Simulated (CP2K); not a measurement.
**CH5BN2 (SMILES [H]/N=C/BN): GFN2-xTB**

We compute a single-point energy of CH5BN2. 

The results are computed with CP2K 2026.2.

1 further run of the same task is left out (set aside as unsound or not needed).

**1. The structure to begin with**

CH5BN2: 9 atoms, total charge 0, spin state singlet. SMILES: `[H]/N=C/BN`. The coordinates come from a GFN2-xTB relaxation. This is one conformer, not always the lowest.

Bond lengths: N1–C2 1.262 Å, C2–B3 1.578 Å, B3–N4 1.379 Å, N1–H5 1.022 Å, C2–H6 1.109 Å, B3–H7 1.167 Å, N4–H8 1.006 Å, N4–H9 1.008 Å. Angles: N1–C2–B3 121.8°, C2–B3–N4 117.7°, N1–C2–H6 121.2°, B3–C2–H6 117.0°, C2–N1–H5 116.0°, C2–B3–H7 121.9°, N4–B3–H7 120.4°, B3–N4–H8 124.0°, B3–N4–H9 123.4°, H8–N4–H9 112.6°.

**2. The energy at GFN2-xTB**

The input, molecule.xyz:

```xyz
9

N     -0.031990     1.283580    -1.629630
C     -0.230510     0.771990    -0.493260
B      0.410700    -0.609200    -0.078590
N      0.114120    -1.102320     1.174700
H     -0.490000     2.180810    -1.804170
H     -0.867470     1.277500     0.261450
H      1.113110    -1.203260    -0.796630
H      0.468740    -1.971880     1.536500
H     -0.486690    -0.627240     1.829640
```

The input, qs.inp:

```
&GLOBAL
  PROJECT_NAME qs
  RUN_TYPE ENERGY
  PRINT_LEVEL MEDIUM
&END GLOBAL
&FORCE_EVAL
  METHOD Quickstep
  &DFT
    CHARGE 0
    MULTIPLICITY 1
    # Quickstep
    &QS
      METHOD XTB
      EPS_DEFAULT 1.0E-10
      &XTB
        GFN_TYPE TBLITE
        &TBLITE
          METHOD GFN2
        &END TBLITE
        CHECK_ATOMIC_CHARGES F
      &END XTB
    &END QS
    &POISSON
      PERIODIC NONE
      POISSON_SOLVER ANALYTIC
    &END POISSON
    # SCF settings
    &SCF
      SCF_GUESS ATOMIC
      EPS_SCF 1.0E-07
      MAX_SCF 95
      ADDED_MOS 4
      EPS_DIIS 0.5
      &DIAGONALIZATION
        ALGORITHM STANDARD
      &END DIAGONALIZATION
      &MIXING
        METHOD PULAY_MIXING
        ALPHA 0.4
      &END MIXING
      &SMEAR ON
        METHOD FERMI_DIRAC
        ELECTRONIC_TEMPERATURE [K] 300
      &END SMEAR
    &END SCF
    &PRINT
      &MOMENTS
        PERIODIC F
        REFERENCE COM
        MAX_MOMENT 1
      &END MOMENTS
      &MO ON
        ENERGIES T
        OCCUPATION_NUMBERS T
        NDIGITS 6
        &EACH
          QS_SCF 0
        &END EACH
        ADD_LAST NUMERIC
      &END MO
      &HIRSHFELD OFF
      &END HIRSHFELD
    &END PRINT
  &END DFT
  &SUBSYS
    # vacuum box
    &CELL
      ABC [angstrom] 10 12.2 11.6
      PERIODIC NONE
    &END CELL
    &TOPOLOGY
      COORD_FILE_NAME molecule.xyz
      COORD_FILE_FORMAT XYZ
      &CENTER_COORDINATES
      &END CENTER_COORDINATES
    &END TOPOLOGY
  &END SUBSYS
&END FORCE_EVAL
```

Started as:

```
$ OMP_NUM_THREADS=1 cp2k.psmp -i qs.inp > qs.out 2>&1
```

The program printed:

```text
CP2K| version string:                                       CP2K version 2026.2
[...]
 GLOBAL| Method name                                                        CP2K
[...]
 GLOBAL| Run type                                                         ENERGY
[...]
                             - Atoms:                                          9
[...]
                             - Spherical basis functions:                     21
[...]
 Number of electrons:                                                         22
[...]
  *** SCF run converged in    16 steps ***
[...]
  Fermi energy:                                                -0.28937123074459
[...]
 TB_DIPOLE| Moment [Debye]         -0.32975740      -1.20479963       2.27915968
 TB_DIPOLE| Derivative [a.u.]       0.00000000       0.00000000       0.00000000
[...]
 ENERGY| Total FORCE_EVAL ( QS ) energy [hartree]            -11.738763690723863
[...]
```

Wall time 0.4 s (1 thread of Arm Neoverse N1, shared host); peak memory 0.14 GiB.

**3. Results**

Level: GFN2-xTB.

```
                                 quantity         value
                             total energy  -11.73876 Eh
dipole moment (from atomic charges alone)        2.60 D
                              HOMO energy      -9.57 eV
                              LUMO energy      -6.98 eV
                            HOMO–LUMO gap       2.59 eV
```

**Reading.** The dipole comes from point charges on the atoms alone, without atomic dipoles, so it is partial.
